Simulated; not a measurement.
# Li3B2: from a guess to a relaxed structure, part 2 of 2

Aim: relax a trial structure of Li3B2 and see where it ends.

DFT PBE, scalar-relativistic, plane waves, PAW. Earlier steps stand in the parts before.

## 4. Final relaxation

The end of the coarse run is made exact in the group found at a tolerance of 0.06 Å and reduced to its primitive cell.

Input file input.yaml:

```yaml
crystal:
  lattice:
    - [4.8870698832, 0.0, 0.0]
    - [-2.4435349416, 4.2323266689, 0.0]
    - [0.0, 0.0, 3.1404060824]
  atoms:
    - { symbol: Li, position: [0.5, 0.0, 0.5] }
    - { symbol: Li, position: [0.0, 0.5, 0.5] }
    - { symbol: Li, position: [0.5, 0.5, 0.5] }
    - { symbol: B, position: [0.0, 0.0, 0.0] }
    - { symbol: B, position: [0.0, 0.0, 0.5] }
basis:
  ecutwfc: 420
kpoints:
  mp_grid: { grid: [9, 9, 12] }
hamiltonian:
  xc: pbe
scf:
  occupations: { method: gaussian, width: 0.1 }
output:
  forces: true
  stress: true
  eigenvalues: true
relax:
  adjacent_minimum: "off"
  f_tol: 0.01
  max_steps: 80
  cell: { stress_tol: 0.05 }
```

Run with:

```
$ dft run input.yaml --threads 1 --pin off --max-ram 2048MiB --backend cpu --events-out ev --progress --plain --runs-dir out
```

What it wrote:

```text
Warning: RAYON_NUM_THREADS=1 ignored (pool sized by the plan → 1); use --threads N
[... 9 set-up lines as earlier in the session ...]
Crystal: 5 atoms, lattice volume = 64.955 Å³
Basis set: ecut = 420 eV, 1253 PW (Γ), exchange–correlation on 72×72×48 points (8 copies of the dense FFT grid, shifted against one another)
Bands: 13, of which v1, the nominal top of the filled ones, is band 8 counted from 1 (7 counted from 0)
[... 1 set-up line as earlier in the session ...]
Space group: P6/mmm (ITA 191), of the structure as read, at distance tolerance 4.0e-5 Å
k-points: 84 of 972
[... 8 set-up lines as earlier in the session ...]
SCF iter   1: F=—  HF=-924.927361 eV  |F-HF|=—  |Δ(HF+E_count)|=         —  Δρ=1.70e-3  dr2=2.44e-3  ethr=1.77e-3  ⟨swp⟩=5.2  Hψ=5984  notcnv=0
preconditioner: auto → none  [metal: Δε(μ)=0.005 eV  Ē_g=8.208 eV  σ=0.100 eV  W_gap=0.03  n_scr=8 (ndim 8)  ℏωp=13.8 eV  f_vac=0.000  D(μ)=2.59/eV (n_scr^D=26)  sad-step TF]
SCF iter   2: F=—  HF=-924.927364 eV  |F-HF|=—  |Δ(HF+E_count)|=   3.04e-6  Δρ=1.06e-3  dr2=1.07e-3  ethr=1.62e-5  ⟨swp⟩=1.1  Hψ=1771  notcnv=0
SCF iter   3: F=—  HF=-924.927421 eV  |F-HF|=—  |Δ(HF+E_count)|=   5.76e-5  Δρ=1.03e-4  dr2=9.60e-6  ethr=7.12e-6  ⟨swp⟩=2.2  Hψ=1358  notcnv=0
SCF iter   4: F=—  HF=-924.927414 eV  |F-HF|=—  |Δ(HF+E_count)|=   6.81e-6  Δρ=2.88e-5  dr2=3.12e-7  ethr=6.40e-8  ⟨swp⟩=2.1  Hψ=1334  notcnv=0
iter 5 did not close the SCF: its close was put off for the readings that it lacked (scf_convergence_deferred on its scf_iter line)
SCF iter   5: F=-924.927415 eV  HF=-924.927415 eV  |F-HF|=5.89e-9  |Δ(HF+E_count)|=   5.04e-7  Δρ=3.94e-6  dr2=6.65e-9  ethr=2.08e-9  ⟨swp⟩=2.0  Hψ=1383  notcnv=0
SCF iter   6: F=-924.927415 eV  HF=-924.927415 eV  |F-HF|=9.37e-11  |Δ(HF+E_count)|=   7.63e-9  Δρ=5.67e-7  dr2=1.74e-10  ethr=4.43e-11  ⟨swp⟩=4.7  Hψ=4627  notcnv=0
SCF 1 converged in 6 iterations: F = -924.927415 eV  dr2 = 1.74e-10
relax step   1: F+E_penalty+E_count = -924.92741494 eV  Δ(F+E_penalty+E_count) = +0.000e0 eV  max|allowed force component| = 2.643e-30 eV/Å  Δτ_max = 0.0000 Å  P = +0.197 GPa  Ω = 64.955 Å³  (6 SCF iters, dr2 threshold 1.00e-7 eV, accepted)
Crystal: 5 atoms, lattice volume = 65.807 Å³
Basis set: ecut = 420 eV, 1337 PW (Γ), exchange–correlation on 72×72×48 points (8 copies of the dense FFT grid, shifted against one another)
[... 2 set-up lines as earlier in the session ...]
iter 1 solved again at ethr=3.83e-5 eV; its pass at ethr=3.10e-3 eV (dr2=5.74e-3 eV) is discarded
SCF iter   1: F=—  HF=-924.938001 eV  |F-HF|=—  |Δ(HF+E_count)|=         —  Δρ=2.01e-3  dr2=5.61e-3  ethr=3.83e-5  ⟨swp⟩=1.0  Hψ=6646  notcnv=0
preconditioner: auto → none  [metal: Δε(μ)=0.010 eV  Ē_g=8.152 eV  σ=0.100 eV  W_gap=0.06  n_scr=8 (ndim 8)  ℏωp=13.7 eV  f_vac=0.000  D(μ)=2.28/eV (n_scr^D=20)]
SCF iter   2: F=—  HF=-924.936695 eV  |F-HF|=—  |Δ(HF+E_count)|=   1.31e-3  Δρ=4.99e-4  dr2=1.99e-4  ethr=3.74e-5  ⟨swp⟩=1.9  Hψ=1295  notcnv=0
SCF iter   3: F=—  HF=-924.936636 eV  |F-HF|=—  |Δ(HF+E_count)|=   5.94e-5  Δρ=1.14e-4  dr2=5.02e-6  ethr=1.32e-6  ⟨swp⟩=1.5  Hψ=1240  notcnv=0
iter 4 did not close the SCF: its close was put off for the readings that it lacked (scf_convergence_deferred on its scf_iter line)
SCF iter   4: F=-924.936635 eV  HF=-924.936635 eV  |F-HF|=1.62e-8  |Δ(HF+E_count)|=   7.76e-7  Δρ=1.42e-5  dr2=1.06e-7  ethr=3.35e-8  ⟨swp⟩=2.2  Hψ=1464  notcnv=0
iter 5 did not close the SCF: its close was put off for the readings that it lacked (scf_convergence_deferred on its scf_iter line)
SCF iter   5: F=-924.936635 eV  HF=-924.936635 eV  |F-HF|=5.02e-9  |Δ(HF+E_count)|=   1.49e-8  Δρ=3.91e-6  dr2=4.53e-9  ethr=7.05e-10  ⟨swp⟩=2.0  Hψ=1418  notcnv=0
SCF iter   6: F=-924.936635 eV  HF=-924.936635 eV  |F-HF|=1.68e-10  |Δ(HF+E_count)|=   6.19e-9  Δρ=5.18e-7  dr2=2.39e-10  ethr=3.02e-11  ⟨swp⟩=2.2  Hψ=3729  notcnv=0
the search or the solves at the SCF's close seem to have found levels that the self-consistency loop had missed (the run counts 1). By its estimate they hold under 1e-12 electrons; where the run keeps them, the occupations were computed again with them
SCF 2 converged in 6 iterations: F = -924.936635 eV  dr2 = 2.39e-10
relax step   2: F+E_penalty+E_count = -924.93663506 eV  Δ(F+E_penalty+E_count) = -9.220e-3 eV  max|allowed force component| = 1.089e-29 eV/Å  Δτ_max = 0.0000 Å  P = +0.244 GPa  Ω = 65.807 Å³  energy of the carried Pulay correction = -3.523e-4 eV  (6 SCF iters, dr2 threshold 5.00e-7 eV, accepted)
Crystal: 5 atoms, lattice volume = 69.082 Å³
iter 1 solved again at ethr=1.85e-4 eV; its pass at ethr=3.10e-3 eV (dr2=2.78e-2 eV) is discarded
SCF iter   1: F=—  HF=-924.944629 eV  |F-HF|=—  |Δ(HF+E_count)|=         —  Δρ=4.21e-3  dr2=2.80e-2  ethr=1.85e-4  ⟨swp⟩=1.0  Hψ=7417  notcnv=0
preconditioner: auto → none  [metal: Δε(μ)=0.039 eV  Ē_g=7.967 eV  σ=0.100 eV  W_gap=0.22  n_scr=8 (ndim 8)  ℏωp=13.4 eV  f_vac=0.000  D(μ)=1.54/eV (n_scr^D=6)]
SCF iter   2: F=—  HF=-924.937888 eV  |F-HF|=—  |Δ(HF+E_count)|=   6.74e-3  Δρ=1.17e-3  dr2=1.27e-3  ethr=1.85e-4  ⟨swp⟩=1.9  Hψ=1276  notcnv=0
SCF iter   3: F=—  HF=-924.937521 eV  |F-HF|=—  |Δ(HF+E_count)|=   3.67e-4  Δρ=2.81e-4  dr2=3.01e-5  ethr=8.49e-6  ⟨swp⟩=1.9  Hψ=1287  notcnv=0
SCF iter   4: F=—  HF=-924.937522 eV  |F-HF|=—  |Δ(HF+E_count)|=   1.49e-6  Δρ=4.96e-5  dr2=1.55e-6  ethr=2.01e-7  ⟨swp⟩=2.0  Hψ=1464  notcnv=0
iter 5 did not close the SCF: its close was put off for the readings that it lacked (scf_convergence_deferred on its scf_iter line)
SCF iter   5: F=-924.937522 eV  HF=-924.937523 eV  |F-HF|=2.12e-8  |Δ(HF+E_count)|=   3.34e-8  Δρ=1.16e-5  dr2=1.03e-7  ethr=1.03e-8  ⟨swp⟩=2.2  Hψ=1396  notcnv=0
SCF iter   6: F=-924.937523 eV  HF=-924.937523 eV  |F-HF|=8.99e-10  |Δ(HF+E_count)|=   1.28e-8  Δρ=1.10e-6  dr2=1.23e-9  ethr=6.89e-10  ⟨swp⟩=3.2  Hψ=4786  notcnv=0
SCF 3 converged in 6 iterations: F = -924.937523 eV  dr2 = 1.23e-9
relax step   3: F+E_penalty+E_count = -924.93752253 eV  Δ(F+E_penalty+E_count) = -8.875e-4 eV  max|allowed force component| = 9.595e-31 eV/Å  Δτ_max = 0.0000 Å  P = -0.104 GPa  Ω = 69.082 Å³  energy of the carried Pulay correction = -1.683e-3 eV  (6 SCF iters, dr2 threshold 5.00e-7 eV, accepted)
Crystal: 5 atoms, lattice volume = 67.479 Å³
Basis set: ecut = 420 eV, 1349 PW (Γ), exchange–correlation on 72×72×48 points (8 copies of the dense FFT grid, shifted against one another)
iter 1 solved again at ethr=2.49e-5 eV; its pass at ethr=3.10e-3 eV (dr2=3.73e-3 eV) is discarded
SCF iter   1: F=—  HF=-924.944978 eV  |F-HF|=—  |Δ(HF+E_count)|=         —  Δρ=1.80e-3  dr2=3.82e-3  ethr=2.49e-5  ⟨swp⟩=1.3  Hψ=7290  notcnv=0
preconditioner: auto → none  [metal: Δε(μ)=0.065 eV  Ē_g=8.110 eV  σ=0.100 eV  W_gap=0.35  n_scr=8 (ndim 8)  ℏωp=13.6 eV  f_vac=0.000  D(μ)=1.81/eV (n_scr^D=8)]
SCF iter   2: F=—  HF=-924.944026 eV  |F-HF|=—  |Δ(HF+E_count)|=   9.52e-4  Δρ=5.80e-4  dr2=1.86e-4  ethr=2.49e-5  ⟨swp⟩=2.0  Hψ=1340  notcnv=0
SCF iter   3: F=—  HF=-924.943976 eV  |F-HF|=—  |Δ(HF+E_count)|=   5.02e-5  Δρ=1.59e-4  dr2=7.68e-6  ethr=1.24e-6  ⟨swp⟩=1.5  Hψ=1196  notcnv=0
iter 4 did not close the SCF: its close was put off for the readings that it lacked (scf_convergence_deferred on its scf_iter line)
SCF iter   4: F=-924.943976 eV  HF=-924.943976 eV  |F-HF|=3.38e-8  |Δ(HF+E_count)|=   3.84e-7  Δρ=1.87e-5  dr2=2.03e-7  ethr=5.12e-8  ⟨swp⟩=2.2  Hψ=1450  notcnv=0
iter 5 did not close the SCF: its close was put off for the readings that it lacked (scf_convergence_deferred on its scf_iter line)
SCF iter   5: F=-924.943976 eV  HF=-924.943976 eV  |F-HF|=1.02e-9  |Δ(HF+E_count)|=   2.13e-8  Δρ=2.25e-6  dr2=4.46e-9  ethr=1.35e-9  ⟨swp⟩=2.0  Hψ=1451  notcnv=0
SCF iter   6: F=-924.943976 eV  HF=-924.943976 eV  |F-HF|=1.06e-10  |Δ(HF+E_count)|=  7.57e-10  Δρ=3.89e-7  dr2=1.48e-10  ethr=2.97e-11  ⟨swp⟩=2.5  Hψ=4052  notcnv=0
SCF 4 converged in 6 iterations: F = -924.943976 eV  dr2 = 1.48e-10
relax step   4: F+E_penalty+E_count = -924.94397633 eV  Δ(F+E_penalty+E_count) = -6.454e-3 eV  max|allowed force component| = 1.762e-30 eV/Å  Δτ_max = 0.0000 Å  P = -0.052 GPa  Ω = 67.479 Å³  energy of the carried Pulay correction = -1.044e-3 eV  (6 SCF iters, dr2 threshold 5.00e-7 eV, accepted)
Crystal: 5 atoms, lattice volume = 67.589 Å³
iter 1 solved again at ethr=5.28e-7 eV; its pass at ethr=3.10e-3 eV (dr2=7.92e-5 eV) is discarded
SCF iter   1: F=—  HF=-924.944257 eV  |F-HF|=—  |Δ(HF+E_count)|=         —  Δρ=3.80e-4  dr2=9.40e-5  ethr=5.28e-7  ⟨swp⟩=2.0  Hψ=6887  notcnv=0
preconditioner: auto → none  [metal: Δε(μ)=0.039 eV  Ē_g=8.093 eV  σ=0.100 eV  W_gap=0.21  n_scr=8 (ndim 8)  ℏωp=13.6 eV  f_vac=0.000  D(μ)=1.61/eV (n_scr^D=8)]
SCF iter   2: F=—  HF=-924.944230 eV  |F-HF|=—  |Δ(HF+E_count)|=   2.71e-5  Δρ=1.48e-4  dr2=1.08e-5  ethr=5.28e-7  ⟨swp⟩=2.2  Hψ=1316  notcnv=0
iter 3 did not close the SCF: its close was put off for the readings that it lacked (scf_convergence_deferred on its scf_iter line)
SCF iter   3: F=-924.944226 eV  HF=-924.944226 eV  |F-HF|=1.96e-9  |Δ(HF+E_count)|=   3.19e-6  Δρ=1.74e-5  dr2=1.13e-7  ethr=7.17e-8  ⟨swp⟩=2.3  Hψ=1357  notcnv=0
iter 4 did not close the SCF: its close was put off for the readings that it lacked (scf_convergence_deferred on its scf_iter line)
SCF iter   4: F=-924.944226 eV  HF=-924.944226 eV  |F-HF|=2.30e-9  |Δ(HF+E_count)|=   1.32e-8  Δρ=3.00e-6  dr2=2.86e-9  ethr=7.53e-10  ⟨swp⟩=2.1  Hψ=1432  notcnv=0
iter 5 did not close the SCF: its close was put off for the readings that it lacked (scf_convergence_deferred on its scf_iter line)
SCF iter   5: F=-924.944226 eV  HF=-924.944226 eV  |F-HF|=8.21e-11  |Δ(HF+E_count)|=   2.75e-9  Δρ=5.76e-7  dr2=1.29e-10  ethr=1.90e-11  ⟨swp⟩=2.0  Hψ=1478  notcnv=0
SCF iter   6: F=-924.944226 eV  HF=-924.944226 eV  |F-HF|=4.55e-13  |Δ(HF+E_count)|=  1.24e-10  Δρ=4.18e-8  dr2=1.57e-12  ethr=1.00e-12  ⟨swp⟩=1.7  Hψ=3763  notcnv=0
SCF 5 converged in 6 iterations: F = -924.944226 eV  dr2 = 1.57e-12
relax step   5: F+E_penalty+E_count = -924.94422644 eV  Δ(F+E_penalty+E_count) = -2.501e-4 eV  max|allowed force component| = 7.363e-31 eV/Å  Δτ_max = 0.0000 Å  P = +0.062 GPa  Ω = 67.589 Å³  energy of the carried Pulay correction = -1.084e-3 eV  (6 SCF iters, dr2 threshold 5.00e-7 eV, accepted)
Crystal: 5 atoms, lattice volume = 67.690 Å³
iter 1 solved again at ethr=2.36e-7 eV; its pass at ethr=3.10e-3 eV (dr2=3.54e-5 eV) is discarded
SCF iter   1: F=—  HF=-924.944213 eV  |F-HF|=—  |Δ(HF+E_count)|=         —  Δρ=1.28e-4  dr2=3.44e-5  ethr=2.36e-7  ⟨swp⟩=1.0  Hψ=6156  notcnv=0
preconditioner: auto → none  [metal: Δε(μ)=0.041 eV  Ē_g=8.088 eV  σ=0.100 eV  W_gap=0.22  n_scr=8 (ndim 8)  ℏωp=13.5 eV  f_vac=0.000  D(μ)=1.60/eV (n_scr^D=8)]
SCF iter   2: F=—  HF=-924.944205 eV  |F-HF|=—  |Δ(HF+E_count)|=   8.51e-6  Δρ=3.32e-5  dr2=1.48e-6  ethr=2.29e-7  ⟨swp⟩=2.0  Hψ=1238  notcnv=0
SCF iter   3: F=—  HF=-924.944201 eV  |F-HF|=—  |Δ(HF+E_count)|=   3.25e-6  Δρ=7.24e-6  dr2=3.10e-8  ethr=9.86e-9  ⟨swp⟩=2.0  Hψ=1367  notcnv=0
iter 4 did not close the SCF: its close was put off for the readings that it lacked (scf_convergence_deferred on its scf_iter line)
SCF iter   4: F=-924.944201 eV  HF=-924.944201 eV  |F-HF|=3.76e-10  |Δ(HF+E_count)|=   1.56e-9  Δρ=1.46e-6  dr2=1.43e-9  ethr=2.06e-10  ⟨swp⟩=2.4  Hψ=1473  notcnv=0
iter 5 did not close the SCF: its close was put off for the readings that it lacked (scf_convergence_deferred on its scf_iter line)
SCF iter   5: F=-924.944201 eV  HF=-924.944201 eV  |F-HF|=1.52e-11  |Δ(HF+E_count)|=  4.37e-11  Δρ=2.83e-7  dr2=4.31e-11  ethr=9.52e-12  ⟨swp⟩=2.3  Hψ=1410  notcnv=0
SCF iter   6: F=-924.944201 eV  HF=-924.944201 eV  |F-HF|=7.96e-13  |Δ(HF+E_count)|=  2.79e-11  Δρ=3.61e-8  dr2=1.05e-12  ethr=1.00e-12  ⟨swp⟩=1.3  Hψ=2717  notcnv=0
SCF 6 converged in 6 iterations: F = -924.944201 eV  dr2 = 1.05e-12
relax step   6: F+E_penalty+E_count = -924.94420137 eV  Δ(F+E_penalty+E_count) = +2.507e-5 eV  max|allowed force component| = 9.527e-31 eV/Å  Δτ_max = 0.0000 Å  P = +0.003 GPa  Ω = 67.690 Å³  energy of the carried Pulay correction = -1.127e-3 eV  (6 SCF iters, dr2 threshold 2.23e-8 eV, accepted)
Initial wavefunctions: pseudopotential atomic-orbital guess (no wavefunctions were taken with the density)
iter 1 solved again at ethr=3.63e-8 eV; its pass at ethr=3.10e-3 eV (dr2=5.44e-6 eV) is discarded
SCF iter   1: F=—  HF=-924.945519 eV  |F-HF|=—  |Δ(HF+E_count)|=         —  Δρ=1.55e-4  dr2=7.00e-7  ethr=3.63e-8  ⟨swp⟩=3.8  Hψ=8790  notcnv=0
preconditioner: auto → none  [metal: Δε(μ)=0.039 eV  Ē_g=8.090 eV  σ=0.100 eV  W_gap=0.21  n_scr=8 (ndim 8)  ℏωp=13.5 eV  f_vac=0.000  D(μ)=1.61/eV (n_scr^D=8)]
SCF iter   2: F=—  HF=-924.945616 eV  |F-HF|=—  |Δ(HF+E_count)|=   9.68e-5  Δρ=7.83e-5  dr2=1.61e-7  ethr=4.66e-9  ⟨swp⟩=2.0  Hψ=1481  notcnv=0
SCF iter   3: F=—  HF=-924.945648 eV  |F-HF|=—  |Δ(HF+E_count)|=   3.25e-5  Δρ=6.23e-6  dr2=5.70e-9  ethr=1.07e-9  ⟨swp⟩=2.8  Hψ=1782  notcnv=0
SCF iter   4: F=—  HF=-924.945648 eV  |F-HF|=—  |Δ(HF+E_count)|=   1.78e-7  Δρ=5.89e-7  dr2=1.48e-10  ethr=3.80e-11  ⟨swp⟩=2.0  Hψ=1481  notcnv=0
iter 5 did not close the SCF: its close was put off for the readings that it lacked (scf_convergence_deferred on its scf_iter line)
SCF iter   5: F=-924.945648 eV  HF=-924.945648 eV  |F-HF|=3.87e-12  |Δ(HF+E_count)|=  3.67e-10  Δρ=5.45e-8  dr2=6.14e-12  ethr=1.00e-12  ⟨swp⟩=2.7  Hψ=1580  notcnv=0
SCF iter   6: F=-924.945648 eV  HF=-924.945648 eV  |F-HF|=3.41e-13  |Δ(HF+E_count)|=  4.55e-13  Δρ=2.90e-9  dr2=3.57e-15  ethr=1.00e-12  ⟨swp⟩=3.4  Hψ=4416  notcnv=0
SCF 7 converged in 6 iterations: F = -924.945648 eV  dr2 = 3.57e-15
relax step   7: F+E_penalty+E_count = -924.94564819 eV  Δ(F+E_penalty+E_count) = -1.447e-3 eV  max|allowed force component| = 1.302e-30 eV/Å  Δτ_max = 0.0000 Å  P = +0.024 GPa  Ω = 67.690 Å³  stress off target by 3.37e-2 GPa  SCF on the basis re-selected at this cell (its energy is not comparable with the rows above)  (6 SCF iters)
basis re-selected at this cell: Δ(F+E_penalty+E_count) = -1.447e-3 eV, ΔP = +0.021 GPa vs the last step (what re-selecting the basis moved, of the pressure what is left beyond the Pulay correction that the steps carried, after the strain that the cell walked since its last selection, with what the two solves' SCF thresholds leave and, on support functions, any second-order correction that the steps lacked; it is no measure of the basis error at this ecutwfc). This SCF's stress stands 3.37e-2 GPa from its target on what of the cell is left free (relax.cell.stress_tol is 5.00e-2 GPa) and its largest allowed force component is 1.30e-30 eV/Å (relax.f_tol is 1.00e-2 eV/Å): within both
SCF converged after 6 iterations
Free energy (F): -924.945648 eV
Harris-Foulkes:  -924.945648 eV  (|F-HF|=3.41e-13)
Internal energy: -924.937623 eV  (E = F + TS)
E sigma→0 (E₀):  -924.941636 eV
Entropy (-TS):   -0.008025 eV (-1.605 meV/atom)
Fermi energy:    3.354199 eV
--- Per-component energies (eV) ---
  E_band       = -271.460945
  E_kinetic    = 157.920473
  E_local      = -480.740014  (includes V_loc(G=0)·N_el)
  E_nonlocal   = -74.525329
  E_hartree    = 141.839576
  E_xc         = -93.829608
  E_vxc        = -114.213078  (∫ρ·V_xc dr)
  E_paw        = -220.443628  (= ΣΔE_a)
  E_vpaw       = -43.582205  (= ΣTr[D̂ρ^β])
  E_aug_tail   = 0.000055  (compensation charges beyond the density's cutoff)
  E_ewald      = -355.159149
  E_smearing   = -0.008025  (= −TS)
  E_closure    = 0.000000  (closes the sum)
  Σ components = -924.945648   (vs F -924.945648, Δ=0.00e0)
--- Forces (eV/Å), atoms counted from 1 ---
  atom   1  Li    -0.00000000    -0.00000000     0.00000000
  atom   2  Li     0.00000000    -0.00000000     0.00000000
  atom   3  Li     0.00000000     0.00000000     0.00000000
  atom   4  B      0.00000000    -0.00000000     0.00000000
  atom   5  B     -0.00000000    -0.00000000     0.00000000
  max |Σ_I F_I| component: 1.38e-30 eV/Å
--- Stress (GPa, compression-positive) ---
        0.033711       0.000000       0.000000
        0.000000       0.033711       0.000000
        0.000000       0.000000       0.005816
  P = ⅓ Tr σ = 0.0244 GPa (0.244 kbar)
--- Band table (eV; the first three rows and the last of 84) ---
  k-point 0: bands = ["-43.6117", "-43.5381", "-43.5381", "-6.6481", "-0.2784", "-0.2192", "-0.2192", "2.4919", "3.4286", "7.5917", "7.5917", "9.7963", "11.3595"]
  k-point 1: bands = ["-43.6113", "-43.5378", "-43.5378", "-6.5768", "-0.4725", "-0.1169", "-0.1169", "2.5448", "3.5208", "7.6271", "7.6271", "9.5819", "10.9271"]
  k-point 2: bands = ["-43.6103", "-43.5370", "-43.5370", "-6.3638", "-0.9996", "0.1893", "0.1893", "2.7001", "3.7926", "7.7282", "7.7282", "8.9264", "9.6120"]
  k-point 83: bands = ["-43.5699", "-43.5699", "-43.5338", "-4.2556", "-3.9598", "2.2840", "2.2840", "2.7848", "2.7848", "6.8019", "6.8019", "7.7214", "7.7214"]
--- Relaxed structure (6 steps of the walk, 6 accepted, 1 SCFs on fresh bases) ---
  F+E_penalty+E_count = -924.94564819 eV   max|allowed force component| = 1.302e-30 eV/Å   (the final SCF, on the basis selected at the relaxed cell)
  cell:  # Å, volume = 67.6901 Å³
    - [5.009385848147788, 0.0, 0.0]
    - [-2.504692924073894, 4.338255401854242, 0.0]
    - [0.0, 0.0, 3.1147655427878673]
  atoms:
    - { symbol: Li, position: [0.5, 3.5787966588350464e-36, 0.5] }
    - { symbol: Li, position: [0.0, 0.5, 0.5] }
    - { symbol: Li, position: [0.5, 0.5, 0.5] }
    - { symbol: B, position: [5.660349437796562e-37, 2.3700640124735324e-38, 0.0] }
    - { symbol: B, position: [1.8302657850440423e-37, -3.3180896174629577e-37, 0.5] }
```

Wall time 20 s (1 thread of Intel Xeon Platinum 8488C (Sapphire Rapids), shared host); peak memory 0.44 GiB.

Relaxation path:

```csv
step,E - E(step 1) (eV/cell),largest force component (eV/Å),pressure (GPa),volume (Å³)
1,0.0000,0.0000,0.20,64.96
2,-0.0092,0.0000,0.24,65.81
3,-0.0101,0.0000,-0.10,69.08
4,-0.0166,0.0000,-0.05,67.48
5,-0.0168,0.0000,0.06,67.59
6,-0.0168,0.0000,0.00,67.69
7,-0.0182,0.0000,0.02,67.69
```

Step 1 is the start. Step 7 repeats the geometry before it on a plane-wave basis chosen anew for that cell, so its energy need not be comparable with the rows above.

|  | before | after | change |
| --- | --- | --- | --- |
| a (Å) | 4.887 | 5.009 | +2.5 % |
| b (Å) | 4.887 | 5.009 | +2.5 % |
| c (Å) | 3.140 | 3.115 | -0.8 % |
| volume (Å³/atom) | 12.99 | 13.54 | +4.2 % |
| shortest distance (Å) | 1.570 | 1.557 | -0.8 % |
| space group (0.01 Å) | P6/mmm | P6/mmm | same |

Forces and stress were held to the start's 24 operations: a distortion of lower symmetry was not tested.

## 5. Variant: mp_grid.shift [0.5, 0.5, 0.5]

Input file input.yaml:

```yaml
crystal:
  lattice:
    - [5.0093858481, 0.0, 0.0]
    - [-2.5046929241, 4.3382554019, 0.0]
    - [0.0, 0.0, 3.1147655428]
  atoms:
    - { symbol: Li, position: [0.5, 0.0, 0.5] }
    - { symbol: Li, position: [0.0, 0.5, 0.5] }
    - { symbol: Li, position: [0.5, 0.5, 0.5] }
    - { symbol: B, position: [0.0, 0.0, 0.0] }
    - { symbol: B, position: [0.0, 0.0, 0.5] }
basis:
  ecutwfc: 420
kpoints:
  mp_grid: { grid: [9, 9, 12], shift: [0.5, 0.5, 0.5] }
hamiltonian:
  xc: pbe
scf:
  occupations: { method: gaussian, width: 0.1 }
output:
  forces: true
  eigenvalues: true
  stress: true
```

Run with:

```
$ dft run input.yaml --threads 1 --pin off --max-ram 2048MiB --backend cpu --events-out ev --progress --plain --runs-dir out
```

What it wrote (excerpt; [...] marks lines left out):

```text
Warning: crystal.symmetry: narrowed to the stabiliser of the k-point mesh — unitary ops 24 → 8; excluded 16 operations that carry a point of the 9×9×12 mesh (shift [0.5, 0.5, 0.5]) off the mesh (the run samples exactly the mesh kpoints.mp_grid names, as under crystal.symmetry.detect: [...]
Warning: RAYON_NUM_THREADS=1 ignored (pool sized by the plan → 1); use --threads N
[...]
[... 4 set-up lines as earlier in the session ...]
[...]
  atom   2  Li     0.00000000     0.00000000     0.00000000
  atom   3  Li    -0.00000000    -0.00000000     0.00000000
  atom   4  B      0.00000000     0.00000000     0.00000000
  atom   5  B      0.00000000    -0.00000000     0.00000000
[...]
--- Stress (GPa, compression-positive) ---
       -0.732984      -0.083867       0.000000
       -0.083867      -0.829825       0.000000
        0.000000       0.000000       1.456438
  P = ⅓ Tr σ = -0.0355 GPa (-0.355 kbar)
--- Band table (eV; the first three rows and the last of 150) ---
  k-point 0: bands = ["-43.6255", "-43.5555", "-43.5523", "-6.5930", "-0.3036", "-0.2753", "-0.1721", "2.6989", "3.3484", "7.6742", "7.8613", "9.7681", "11.0703"]
[...]
```

It took 4.4 s on 1 thread of Intel Xeon Platinum 8488C (Sapphire Rapids), shared host; peak memory 0.46 GiB.

| run | ending | energy change | pressure (GPa) | gap (eV) | force (eV/Å) | cycles | time |
| --- | --- | --- | --- | --- | --- | --- | --- |
| step 4 | converged | 0 | 0.0 | 0.00 | 0.00 | - | 20 s |
| variant | converged | -2.3 meV/atom | 0.0 | 0.00 | 0.00 | 6 | 4.4 s |

Changing the k-point mesh moves the energy by -2.3 meV/atom. Sampling errors of the energy have no fixed sign.

## 6. Outcome

What follows sums up all 2 parts. Changes of volume or cell count from the first structure of part 1.

| quantity | value |
| --- | --- |
| symmetry at the end (tolerance 0.05 Å) | space group P6/mmm (No. 191) |
| conventional cell | a = 5.009 Å, b = 5.009 Å, c = 3.115 Å, α = 90.00°, β = 90.00°, γ = 120.00° |
| volume | 13.54 Å³/atom |
| energy over the elements | +0.19 eV/atom |
| gap on the mesh | none (metal) |

In words: The space group P6/mmm (No. 191) is kept, and the volume per atom grows by 52.3 % from the first guess. The formation energy is positive, so the separate elements lie lower. No finished test with a distortion of lower symmetry is shown, so the end may be a saddle point.
